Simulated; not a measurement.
# InRh: a trial structure relaxed

Where does this trial cell of InRh go when cell and atoms are let free?

Computed with an electronic-structure code (DFT PBE, scalar-relativistic, plane waves, PAW, unless a step's input says otherwise).

## 1. The starting structure

The structure is hexagonal, space group P-6m2 (No. 187). The conventional cell has a = 4.297 Å, b = 4.297 Å, c = 14.000 Å, α = 90.00°, β = 90.00°, γ = 120.00°. In (site symmetry -6m2) is surrounded by 3 Rh at 2.48 Å. Rh (site symmetry -6m2) has 3 In at 2.48 Å as nearest neighbours.

Structure file:

```cif
data_structure
_symmetry_space_group_name_H-M 'P 1'
_symmetry_Int_Tables_number 1
_cell_length_a 4.2969
_cell_length_b 4.2969
_cell_length_c 14.0000
_cell_angle_alpha 90.000
_cell_angle_beta 90.000
_cell_angle_gamma 120.000
_cell_volume 223.86
loop_
_atom_site_label
_atom_site_type_symbol
_atom_site_fract_x
_atom_site_fract_y
_atom_site_fract_z
_atom_site_occupancy
In1 In 0.00000 0.00000 0.50000 1
Rh1 Rh 0.66667 0.33333 0.50000 1
```

The cell is invented: random sheet by layer group and Wyckoff sites. Its size is a rough estimate.

Only a and b are periodic; c spans vacuum, so the box's volume, pressure and space group aren't properties of the sheet.

## 2. A first look at the guess

Input file input.yaml:

```yaml
crystal:
  lattice:
    - [4.296904, 0.0, 0.0]
    - [-2.148452, 3.721228, 0.0]
    - [0.0, 0.0, 14.0]
  atoms:
    - { symbol: In, position: [0.0, 0.0, 0.5] }
    - { symbol: Rh, position: [0.66666667, 0.33333333, 0.5] }
  periodic: [true, true, false]
basis:
  ecutwfc: 420
kpoints:
  mp_grid: { grid: [6, 6, 1] }
hamiltonian:
  xc: pbe
scf:
  occupations: { method: gaussian, width: 0.1 }
  lower_state_search: "off"
output:
  forces: true
  stress: true
  eigenvalues: true
```

Started as:

```bash
> dft run input.yaml --threads 1 --pin off --max-ram 2560MiB --backend cpu --events-out ev --progress --plain --runs-dir out
```

Output, shortened:

```text
Warning: crystal.periodic: the lattice vector that does not repeat stood 0.000° off the slab's normal, 14.000 Å along it as the deck builds it. The run solves the slab on a vector along the normal, 23.800 Å long, with every atom where it was (on the deck's vector they left 14.00 Å outside [...]
Warning: RAYON_NUM_THREADS=1 ignored (pool sized by the plan → 1); use --threads N
[...]
Pseudopotentials: kind: paw
Pseudopotential: In, paw, valence charge 13, recommended cutoff 420 eV (normal), In.paw
Pseudopotential: Rh, paw, valence charge 17, recommended cutoff 420 eV (normal), Rh.paw
Functional definition: PBE
[...]
Crystal: 2 atoms, lattice volume = 380.556 Å³
Basis set: ecut = 420 eV, 7381 PW (Γ), exchange–correlation on 60×60×320 points (8 copies of the dense FFT grid, shifted against one another)
Bands: 19, of which v1, the nominal top of the filled ones, is band 15 counted from 1 (14 counted from 0)
Symmetry: 12 space group operations
Space group: P-6m2 (ITA 187), of the structure as read, at distance tolerance 7.2e-5 Å
k-points: 7 of 36 (time reversal used)
[...]
SCF iter   1: F=—  HF=-11998.273577 eV  |F-HF|=—  |Δ(HF+E_count)|=         —  Δρ=7.72e-3  dr2=9.88e-2  ethr=1.77e-3  ⟨swp⟩=10.1  Hψ=946  notcnv=0
[...]
SCF iter   8: F=-11998.255752 eV  HF=-11998.255752 eV  |F-HF|=7.37e-8  |Δ(HF+E_count)|=   1.57e-7  Δρ=2.60e-6  dr2=1.40e-8  ethr=3.33e-10  ⟨swp⟩=12.1  Hψ=782  notcnv=0
[...]
SCF converged after 8 iterations
Free energy (F): -11998.255752 eV
[...]
E sigma→0 (E₀):  -11998.251504 eV
Entropy (-TS):   -0.008496 eV (-4.248 meV/atom)
Fermi energy:    -4.595072 eV
[...]
--- Forces (eV/Å), atoms counted from 1 ---
  atom   1  In     0.00000000     0.00000000     0.00000000
  atom   2  Rh     0.00000000    -0.00000000     0.00000000
[...]
--- 2D stress c σ (N/m, compression-positive) ---
        2.528874       0.000000       0.000000
        0.000000       2.528874       0.000000
        0.000000       0.000000       0.000000
  P = ½ c Tr σ = 2.5289 N/m
--- Band table (eV; the first three rows and the last of 7) ---
  k-point 0: bands = ["-81.3810", "-49.5693", "-49.5693", "-48.9963", "-18.6232", "-18.5430", "-18.5430", "-18.5224", "-18.5224", "-10.6118", "-6.7173", "-6.7173", "-5.1524", "-5.1524", "-4.9924", "-4.2421", "-0.4088 (-0.4171°)", "0.0066", "0.7647"]
[...]
  ° read free of the cell's end (the report's vacuum.weakly_bound_levels)
```

Run time: 9.4 s. Hardware: 1 thread of Arm Neoverse N1, shared host; peak memory 0.49 GiB.

From the probe: largest force 0.00 eV/Å, gap on this mesh none (metal). A cheap, loose relaxation comes first.

## 3. Rough relaxation on the coarse mesh

Edit input.yaml of step 2 so:

```diff
@@ -22 +22,6 @@
   eigenvalues: true
+relax:
+  adjacent_minimum: "off"
+  f_tol: 0.04
+  max_steps: 70
+  cell: { stress_2d_tol: 0.16 }
```

Started as:

```bash
> dft run input.yaml --threads 1 --pin off --max-ram 2560MiB --backend cpu --events-out ev --progress --plain --runs-dir out
```

Output:

```text
Warning: crystal.periodic: the lattice vector that does not repeat stood 0.000° off the slab's normal, 14.000 Å along it as the deck builds it. The run solves the slab on a vector along the normal, 23.800 Å long, with every atom where it was (on the deck's vector they left 14.00 Å outside them, and the widest stretch free of ions among them is 0.00 Å). A fractional position that the run reports is one of the run's cell, which starts as this one, and not of the deck's: it goes into a deck with that cell's vectors. The slab on that cell runs as it stands in a deck that lists each atom with its symbol and moment, types crystal.periodic and leaves out crystal.checkpoint, crystal.saddle_side, crystal.structure_sha256, crystal.space_group, crystal.setting, crystal.reduce_to_primitive, crystal.supercell, crystal.defects and each atom's wyckoff. Where those keys changed the vectors of the plane, lay the indices of each lattice_plane and lattice_line anew on these rows. Along the normal they count this vector already. An outside_sphere can name other atoms there (type this run's as sites). In the order of the run's atom list the slab is: crystal.lattice: [[4.296904, 0.0, 0.0], [-2.148452, 3.721228, 0.0], [0.0, -0.0, 23.8]]; position: [0.0, 0.0, 0.2941176470588235]; position: [0.6666666699999999, 0.33333333, 0.2941176470588235];
Warning: RAYON_NUM_THREADS=1 ignored (pool sized by the plan → 1); use --threads N
crystal.periodic: the lattice vector that does not repeat stood 0.000° off the slab's normal, 14.000 Å along it as the deck builds it. The run solves the slab on a vector along the normal, 23.800 Å long, with every atom where it was (on the deck's vector they left 14.00 Å outside them, and the widest stretch free of ions among them is 0.00 Å). A fractional position that the run reports is one of the run's cell, which starts as this one, and not of the deck's: it goes into a deck with that cell's vectors. The slab on that cell runs as it stands in a deck that lists each atom with its symbol and moment, types crystal.periodic and leaves out crystal.checkpoint, crystal.saddle_side, crystal.structure_sha256, crystal.space_group, crystal.setting, crystal.reduce_to_primitive, crystal.supercell, crystal.defects and each atom's wyckoff. Where those keys changed the vectors of the plane, lay the indices of each lattice_plane and lattice_line anew on these rows. Along the normal they count this vector already. An outside_sphere can name other atoms there (type this run's as sites). In the order of the run's atom list the slab is: crystal.lattice: [[4.296904, 0.0, 0.0], [-2.148452, 3.721228, 0.0], [0.0, -0.0, 23.8]]; position: [0.0, 0.0, 0.2941176470588235]; position: [0.6666666699999999, 0.33333333, 0.2941176470588235];
Engine: dft, aarch64-unknown-linux-gnu
Pseudopotentials: kind: paw
Pseudopotential: In, paw, valence charge 13, recommended cutoff 420 eV (normal), In.paw
Pseudopotential: Rh, paw, valence charge 17, recommended cutoff 420 eV (normal), Rh.paw
Functional definition: PBE
  parameter kappa = 0.804
  parameter beta = 0.06672455060314922
  exchange = pbe_x(kappa = kappa, mu = beta*pi^2/3)
  correlation = pbe_c(beta = beta)
Crystal: 2 atoms, lattice volume = 380.556 Å³
Basis set: ecut = 420 eV, 7381 PW (Γ), exchange–correlation on 60×60×320 points (8 copies of the dense FFT grid, shifted against one another)
Bands: 19, of which v1, the nominal top of the filled ones, is band 15 counted from 1 (14 counted from 0)
Symmetry: 12 space group operations
Space group: P-6m2 (ITA 187), of the structure as read, at distance tolerance 7.2e-5 Å
k-points: 7 of 36 (time reversal used)
Non-local potential: In, projectors of the file, l = 0: 2, l = 1: 2, l = 2: 2, l = 3: 2
Non-local potential: Rh, projectors of the file, l = 0: 3, l = 1: 2, l = 2: 2, l = 3: 1
PAW form: soft (Blöchl's): semilocal exchange-correlation on the pseudo side does not see the compensation charge
PAW one-centre angular grid: In, 590 points (default); XC on 64 Gauss nodes
PAW one-centre angular grid: Rh, 590 points (default); XC on 64 Gauss nodes
Initial density: superposition of atomic densities (neutral atoms: chi_scale 0, normalization atom), corrected by the library's trained network
Initial wavefunctions: pseudopotential atomic-orbital guess
Functional: x = pbe(κ = 0.804, μ = 0.2195149727645171), c = pbe(β = 0.06672455060314922)
SCF iter   1: F=—  HF=-11998.273577 eV  |F-HF|=—  |Δ(HF+E_count)|=         —  Δρ=7.72e-3  dr2=9.88e-2  ethr=1.77e-3  ⟨swp⟩=10.1  Hψ=946  notcnv=0
preconditioner: auto → LDOS  [metal: Δε(μ)=0.058 eV  Ē_g=10.344 eV  σ=0.100 eV  W_gap=0.31  n_scr=42 (ndim 8)  ℏωp=8.9 eV  f_vac=0.802  D(μ)=1.43/eV (n_scr^D=6)  β→1.0]
SCF iter   2: F=—  HF=-11998.265506 eV  |F-HF|=—  |Δ(HF+E_count)|=   8.07e-3  Δρ=5.10e-3  dr2=5.83e-2  ethr=3.29e-4  ⟨swp⟩=3.0  Hψ=341  notcnv=0
SCF iter   3: F=—  HF=-11998.256066 eV  |F-HF|=—  |Δ(HF+E_count)|=   9.44e-3  Δρ=8.64e-4  dr2=2.34e-3  ethr=1.94e-4  ⟨swp⟩=3.3  Hψ=264  notcnv=0
SCF iter   4: F=—  HF=-11998.255960 eV  |F-HF|=—  |Δ(HF+E_count)|=   1.06e-4  Δρ=3.83e-4  dr2=3.88e-4  ethr=7.80e-6  ⟨swp⟩=3.0  Hψ=244  notcnv=0
SCF iter   5: F=—  HF=-11998.255933 eV  |F-HF|=—  |Δ(HF+E_count)|=   2.74e-5  Δρ=6.60e-5  dr2=1.73e-5  ethr=1.29e-6  ⟨swp⟩=2.6  Hψ=221  notcnv=0
SCF iter   6: F=—  HF=-11998.255750 eV  |F-HF|=—  |Δ(HF+E_count)|=   1.83e-4  Δρ=3.59e-5  dr2=4.83e-6  ethr=5.78e-8  ⟨swp⟩=3.0  Hψ=259  notcnv=0
SCF iter   7: F=—  HF=-11998.255752 eV  |F-HF|=—  |Δ(HF+E_count)|=   2.23e-6  Δρ=9.26e-6  dr2=3.72e-7  ethr=1.61e-8  ⟨swp⟩=3.1  Hψ=260  notcnv=0
iter 8 did not close the SCF: its close was put off until two iterations running show no level that it waits for move by more than its bar (scf_convergence_deferred on its scf_iter line)
SCF iter   8: F=-11998.255752 eV  HF=-11998.255752 eV  |F-HF|=7.37e-8  |Δ(HF+E_count)|=   1.57e-7  Δρ=2.60e-6  dr2=1.40e-8  ethr=3.33e-10  ⟨swp⟩=12.1  Hψ=782  notcnv=0
SCF iter   9: F=-11998.255752 eV  HF=-11998.255752 eV  |F-HF|=4.27e-9  |Δ(HF+E_count)|=   7.23e-8  Δρ=1.14e-6  dr2=2.26e-9  ethr=4.67e-11  ⟨swp⟩=4.0  Hψ=563  notcnv=0
SCF 1 converged in 9 iterations: F = -11998.255752 eV  dr2 = 2.26e-9
relax step   1: F+E_penalty+E_count = -11998.25575201 eV  Δ(F+E_penalty+E_count) = +0.000e0 eV  max|allowed force component| = 4.626e-17 eV/Å  Δτ_max = 0.0000 Å  P = +2.529 N/m  Ω = 380.556 Å³  fix = [c, alpha, beta]  reactions: c +0.000 N/m  (9 SCF iters, dr2 threshold 1.00e-7 eV, accepted)
Crystal: 2 atoms, lattice volume = 397.913 Å³
Basis set: ecut = 420 eV, 7849 PW (Γ), exchange–correlation on 60×60×320 points (8 copies of the dense FFT grid, shifted against one another)
Initial density: handed on by an earlier stage of this run
Initial wavefunctions: those handed on with the density
iter 1 solved again at ethr=2.48e-5 eV; its pass at ethr=3.10e-3 eV (dr2=7.45e-3 eV) is discarded
SCF iter   1: F=—  HF=-11998.324717 eV  |F-HF|=—  |Δ(HF+E_count)|=         —  Δρ=1.14e-3  dr2=6.65e-3  ethr=2.48e-5  ⟨swp⟩=3.6  Hψ=1005  notcnv=0
preconditioner: auto → LDOS  [insulator: Δε(μ)=0.298 eV  Ē_g=10.148 eV  σ=0.100 eV  W_gap=0.64  n_scr=42 (ndim 8)  ℏωp=8.7 eV  f_vac=0.804  D(μ)=1.77/eV (n_scr^D=6)  ε∞_Penn≈1.7  β→1.0]
SCF iter   2: F=—  HF=-11998.323896 eV  |F-HF|=—  |Δ(HF+E_count)|=   8.22e-4  Δρ=8.86e-4  dr2=3.59e-3  ethr=2.22e-5  ⟨swp⟩=3.4  Hψ=264  notcnv=0
SCF iter   3: F=—  HF=-11998.323865 eV  |F-HF|=—  |Δ(HF+E_count)|=   3.08e-5  Δρ=3.03e-4  dr2=5.33e-4  ethr=1.20e-5  ⟨swp⟩=2.7  Hψ=238  notcnv=0
SCF iter   4: F=—  HF=-11998.323813 eV  |F-HF|=—  |Δ(HF+E_count)|=   5.16e-5  Δρ=1.36e-4  dr2=3.84e-5  ethr=1.78e-6  ⟨swp⟩=2.9  Hψ=230  notcnv=0
SCF iter   5: F=—  HF=-11998.323594 eV  |F-HF|=—  |Δ(HF+E_count)|=   2.19e-4  Δρ=2.36e-5  dr2=2.41e-6  ethr=1.28e-7  ⟨swp⟩=2.4  Hψ=209  notcnv=0
iter 6 did not close the SCF: its close was put off until two iterations running show no level that it waits for move by more than its bar (scf_convergence_deferred on its scf_iter line)
SCF iter   6: F=-11998.323599 eV  HF=-11998.323599 eV  |F-HF|=2.33e-7  |Δ(HF+E_count)|=   4.84e-6  Δρ=6.87e-6  dr2=1.49e-7  ethr=6.67e-10  ⟨swp⟩=9.0  Hψ=973  notcnv=0
iter 7 did not close the SCF: its close was put off until two iterations running show no level that it waits for move by more than its bar (scf_convergence_deferred on its scf_iter line)
SCF iter   7: F=-11998.323599 eV  HF=-11998.323599 eV  |F-HF|=2.19e-8  |Δ(HF+E_count)|=   2.74e-7  Δρ=1.57e-6  dr2=1.16e-8  ethr=4.98e-10  ⟨swp⟩=4.6  Hψ=592  notcnv=0
SCF iter   8: F=-11998.323599 eV  HF=-11998.323599 eV  |F-HF|=1.21e-8  |Δ(HF+E_count)|=   1.42e-8  Δρ=7.28e-7  dr2=8.19e-10  ethr=3.86e-11  ⟨swp⟩=2.7  Hψ=481  notcnv=0
SCF 2 converged in 8 iterations: F = -11998.323599 eV  dr2 = 8.19e-10
relax step   2: F+E_penalty+E_count = -11998.32359907 eV  Δ(F+E_penalty+E_count) = -6.785e-2 eV  max|allowed force component| = 2.290e-16 eV/Å  Δτ_max = 0.0000 Å  P = +0.596 N/m  Ω = 397.913 Å³  energy of the carried Pulay correction = -1.036e-3 eV  fix = [c, alpha, beta]  reactions: c +0.000 N/m  (8 SCF iters, dr2 threshold 2.00e-7 eV, accepted)
Crystal: 2 atoms, lattice volume = 403.511 Å³
Basis set: ecut = 420 eV, 7945 PW (Γ), exchange–correlation on 60×60×320 points (8 copies of the dense FFT grid, shifted against one another)
iter 1 solved again at ethr=1.98e-6 eV; its pass at ethr=3.10e-3 eV (dr2=5.93e-4 eV) is discarded
SCF iter   1: F=—  HF=-11998.328528 eV  |F-HF|=—  |Δ(HF+E_count)|=         —  Δρ=3.25e-4  dr2=4.89e-4  ethr=1.98e-6  ⟨swp⟩=3.7  Hψ=969  notcnv=0
preconditioner: auto → LDOS  [insulator: Δε(μ)=0.296 eV  Ē_g=10.105 eV  σ=0.100 eV  W_gap=0.64  n_scr=42 (ndim 8)  ℏωp=8.7 eV  f_vac=0.803  D(μ)=1.78/eV (n_scr^D=6)  ε∞_Penn≈1.7  β→1.0]
SCF iter   2: F=—  HF=-11998.328440 eV  |F-HF|=—  |Δ(HF+E_count)|=   8.76e-5  Δρ=2.30e-4  dr2=2.22e-4  ethr=1.63e-6  ⟨swp⟩=2.9  Hψ=238  notcnv=0
SCF iter   3: F=—  HF=-11998.328462 eV  |F-HF|=—  |Δ(HF+E_count)|=   2.22e-5  Δρ=7.97e-5  dr2=3.78e-5  ethr=7.41e-7  ⟨swp⟩=2.9  Hψ=225  notcnv=0
SCF iter   4: F=—  HF=-11998.328250 eV  |F-HF|=—  |Δ(HF+E_count)|=   2.13e-4  Δρ=3.94e-5  dr2=3.21e-6  ethr=1.26e-7  ⟨swp⟩=2.4  Hψ=199  notcnv=0
SCF iter   5: F=—  HF=-11998.328250 eV  |F-HF|=—  |Δ(HF+E_count)|=   2.37e-8  Δρ=6.44e-6  dr2=2.03e-7  ethr=1.07e-8  ⟨swp⟩=2.6  Hψ=227  notcnv=0
SCF iter   6: F=-11998.328250 eV  HF=-11998.328250 eV  |F-HF|=3.06e-8  |Δ(HF+E_count)|=   6.24e-7  Δρ=2.41e-6  dr2=1.99e-8  ethr=6.67e-10  ⟨swp⟩=10.3  Hψ=733  notcnv=0
the search or the solves at the SCF's close seem to have found levels that the self-consistency loop had missed (the run counts 1). By its estimate they hold under 1e-12 electrons; where the run keeps them, the occupations were computed again with them
SCF 3 converged in 6 iterations: F = -11998.328250 eV  dr2 = 1.99e-8
relax step   3: F+E_penalty+E_count = -11998.32825028 eV  Δ(F+E_penalty+E_count) = -4.651e-3 eV  max|allowed force component| = 6.014e-17 eV/Å  Δτ_max = 0.0000 Å  P = +0.090 N/m  Ω = 403.511 Å³  energy of the carried Pulay correction = -1.360e-3 eV  fix = [c, alpha, beta]  reactions: c +0.000 N/m  (6 SCF iters, dr2 threshold 2.00e-7 eV, accepted)
Initial wavefunctions: pseudopotential atomic-orbital guess (no wavefunctions were taken with the density)
iter 1 solved again at ethr=4.02e-7 eV; its pass at ethr=3.10e-3 eV (dr2=1.21e-4 eV) is discarded
SCF iter   1: F=—  HF=-11998.321832 eV  |F-HF|=—  |Δ(HF+E_count)|=         —  Δρ=1.84e-4  dr2=7.09e-6  ethr=4.02e-7  ⟨swp⟩=5.3  Hψ=1415  notcnv=0
preconditioner: auto → LDOS  [insulator: Δε(μ)=0.300 eV  Ē_g=10.081 eV  σ=0.100 eV  W_gap=0.64  n_scr=42 (ndim 8)  ℏωp=8.7 eV  f_vac=0.803  D(μ)=1.78/eV (n_scr^D=6)  ε∞_Penn≈1.7  β→1.0]
SCF iter   2: F=—  HF=-11998.329302 eV  |F-HF|=—  |Δ(HF+E_count)|=   7.47e-3  Δρ=3.17e-5  dr2=3.22e-6  ethr=2.36e-8  ⟨swp⟩=4.0  Hψ=321  notcnv=0
SCF iter   3: F=—  HF=-11998.329349 eV  |F-HF|=—  |Δ(HF+E_count)|=   4.75e-5  Δρ=9.32e-6  dr2=3.29e-7  ethr=1.07e-8  ⟨swp⟩=2.9  Hψ=282  notcnv=0
SCF iter   4: F=—  HF=-11998.329396 eV  |F-HF|=—  |Δ(HF+E_count)|=   4.69e-5  Δρ=5.68e-6  dr2=8.78e-8  ethr=1.10e-9  ⟨swp⟩=2.6  Hψ=245  notcnv=0
SCF iter   5: F=—  HF=-11998.329398 eV  |F-HF|=—  |Δ(HF+E_count)|=   1.79e-6  Δρ=9.98e-7  dr2=5.33e-9  ethr=2.93e-10  ⟨swp⟩=2.9  Hψ=244  notcnv=0
SCF iter   6: F=—  HF=-11998.329398 eV  |F-HF|=—  |Δ(HF+E_count)|=   5.57e-8  Δρ=5.94e-7  dr2=1.65e-9  ethr=1.78e-11  ⟨swp⟩=3.1  Hψ=286  notcnv=0
iter 7 met the thresholds in force, and the SCF goes on: an eigenvalue changes by 1.82 meV, over its tolerance of 1.05 meV (output.eigenvalues, Limitations)
SCF iter   7: F=-11998.329398 eV  HF=-11998.329398 eV  |F-HF|=3.34e-9  |Δ(HF+E_count)|=   8.46e-9  Δρ=2.19e-7  dr2=1.84e-10  ethr=1.00e-12  ⟨swp⟩=8.6  Hψ=839  notcnv=0
SCF iter   8: F=-11998.329398 eV  HF=-11998.329398 eV  |F-HF|=5.95e-10  |Δ(HF+E_count)|=   2.88e-9  Δρ=6.48e-8  dr2=1.67e-11  ethr=1.00e-12  ⟨swp⟩=3.7  Hψ=563  notcnv=0
SCF 4 converged in 8 iterations: F = -11998.329398 eV  dr2 = 1.67e-11
relax step   4: F+E_penalty+E_count = -11998.32939819 eV  Δ(F+E_penalty+E_count) = -1.148e-3 eV  max|allowed force component| = 4.163e-17 eV/Å  Δτ_max = 0.0000 Å  P = +0.082 N/m  Ω = 403.511 Å³  fix = [c, alpha, beta]  reactions: c +0.000 N/m  stress off target by 8.20e-2 N/m on what of the cell is left free  SCF on the basis re-selected at this cell (its energy is not comparable with the rows above)  (8 SCF iters)
basis re-selected at this cell: Δ(F+E_penalty+E_count) = -1.148e-3 eV, ΔP = -0.008 N/m vs the last step (what re-selecting the basis moved, of the pressure what is left beyond the Pulay correction that the steps carried, after the strain that the cell walked since its last selection, with what the two solves' SCF thresholds leave and, on support functions, any second-order correction that the steps lacked; it is no measure of the basis error at this ecutwfc). This SCF's stress stands 8.20e-2 N/m from its target on what of the cell is left free (relax.cell.stress_2d_tol is 1.60e-1 N/m) and its largest allowed force component is 4.16e-17 eV/Å (relax.f_tol is 4.00e-2 eV/Å): within both
SCF converged after 8 iterations
an eigenvalue changed by more than its tolerance at an iteration that met the thresholds in force, so the SCF went on 1 time: the last check found none over its tolerance
Free energy (F): -11998.329398 eV
Harris-Foulkes:  -11998.329398 eV  (|F-HF|=5.95e-10)
Internal energy: -11998.320521 eV  (E = F + TS)
E sigma→0 (E₀):  -11998.324959 eV
Entropy (-TS):   -0.008878 eV (-4.439 meV/atom)
Fermi energy:    -4.573008 eV
--- Per-component energies (eV) ---
  E_band       = -717.477332
  E_kinetic    = 818.925122
  E_local      = -29498.478558  (includes V_loc(G=0)·N_el)
  E_nonlocal   = 727.656685
  E_hartree    = 14092.544587
  E_xc         = -435.148164
  E_vxc        = -374.542977  (∫ρ·V_xc dr)
  E_paw        = -7742.841482  (= ΣΔE_a)
  E_vpaw       = -576.127639  (= ΣTr[D̂ρ^β])
  E_aug_tail   = 0.000930  (compensation charges beyond the density's cutoff)
  E_ewald      = 10039.020360
  E_smearing   = -0.008878  (= −TS)
  E_closure    = -0.000000  (closes the sum)
  Σ components = -11998.329398   (vs F -11998.329398, Δ=0.00e0)
--- Forces (eV/Å), atoms counted from 1 ---
  atom   1  In     0.00000000     0.00000000     0.00000000
  atom   2  Rh    -0.00000000    -0.00000000     0.00000000
  max |Σ_I F_I| component: 6.48e-17 eV/Å
--- 2D stress c σ (N/m, compression-positive) ---
        0.081977       0.000000       0.000000
        0.000000       0.081977       0.000000
        0.000000       0.000000       0.000000
  P = ½ c Tr σ = 0.0820 N/m
--- Band table (eV; the first three rows and the last of 7) ---
  k-point 0: bands = ["-81.2919", "-49.4474", "-49.4474", "-48.9331", "-18.5680", "-18.4786", "-18.4786", "-18.4683", "-18.4683", "-10.3473", "-6.4735", "-6.4735", "-5.0482", "-5.0482", "-4.9000", "-4.0857", "-0.4068 (-0.4151°)", "0.0172", "0.7586"]
  k-point 1: bands = ["-81.2919", "-49.4478", "-49.4473", "-48.9331", "-18.5620", "-18.4825", "-18.4801", "-18.4796", "-18.4732", "-10.0982", "-6.5100", "-6.3018", "-5.3227", "-5.0532", "-4.8782", "-3.5211", "-0.8820 (-0.8820°)", "-0.1210", "0.2471"]
  k-point 2: bands = ["-81.2918", "-49.4486", "-49.4471", "-48.9331", "-18.5492", "-18.5121", "-18.4831", "-18.4830", "-18.4817", "-9.4964", "-6.4450", "-5.8838", "-5.6030", "-5.0631", "-4.8466", "-3.3506", "-2.4249", "-1.1477", "0.6695"]
  k-point 6: bands = ["-81.2917", "-49.4490", "-49.4472", "-48.9331", "-18.5335", "-18.5333", "-18.4988", "-18.4915", "-18.4772", "-8.9387", "-5.7389", "-5.6508", "-5.4815", "-5.1830", "-4.5448", "-4.4901", "-4.2396", "-0.8521", "0.1656"]
  ° read free of the cell's end (the report's vacuum.weakly_bound_levels)
--- Relaxed structure (3 steps of the walk, 3 accepted, 1 SCFs on fresh bases) ---
  F+E_penalty+E_count = -11998.32939819 eV   max|allowed force component| = 4.163e-17 eV/Å   (the final SCF, on the basis selected at the relaxed cell)
  cell:  # Å, volume = 403.5109 Å³
    - [4.4245984959868725, 3.0452660317715454e-34, 0.0]
    - [-2.2122992479934362, 3.831814699071051, 0.0]
    - [0.0, 0.0, 23.8]
  atoms:
    - { symbol: In, position: [-3.70074342231036e-17, 3.70074342231036e-17, 0.29411764705882354] }
    - { symbol: Rh, position: [0.6666666666666666, 0.3333333333333333, 0.29411764705882354] }
```

Wall time 51 s (1 thread of Arm Neoverse N1, shared host); peak memory 0.53 GiB.

The steps of the relaxation:

```tsv
step	energy from step 1 (eV/cell)	largest force component (eV/Å)	area (Å²)
1	0.0000	0.0000	15.990
2	-0.0678	0.0000	16.719
3	-0.0725	0.0000	16.954
4	-0.0736	0.0000	16.954
```

Step 1 is the start. The plane-wave basis is chosen anew at step 4, where the geometry repeats and the energy can jump. The program itself set the box along c to 23.8 Å, to cut off the images.

```tsv
	before	after
a (Å)	4.297	4.425
b (Å)	4.297	4.425
γ (°)	120.0	120.0
area (Å²/atom)	7.99	8.48
thickness between outermost nuclei (Å)	0.00	0.00
shortest distance (Å)	2.481	2.555
layer group	p-6m2 (No. 78)	p-6m2 (No. 78)
```

(Continued in part 2 of 2.)
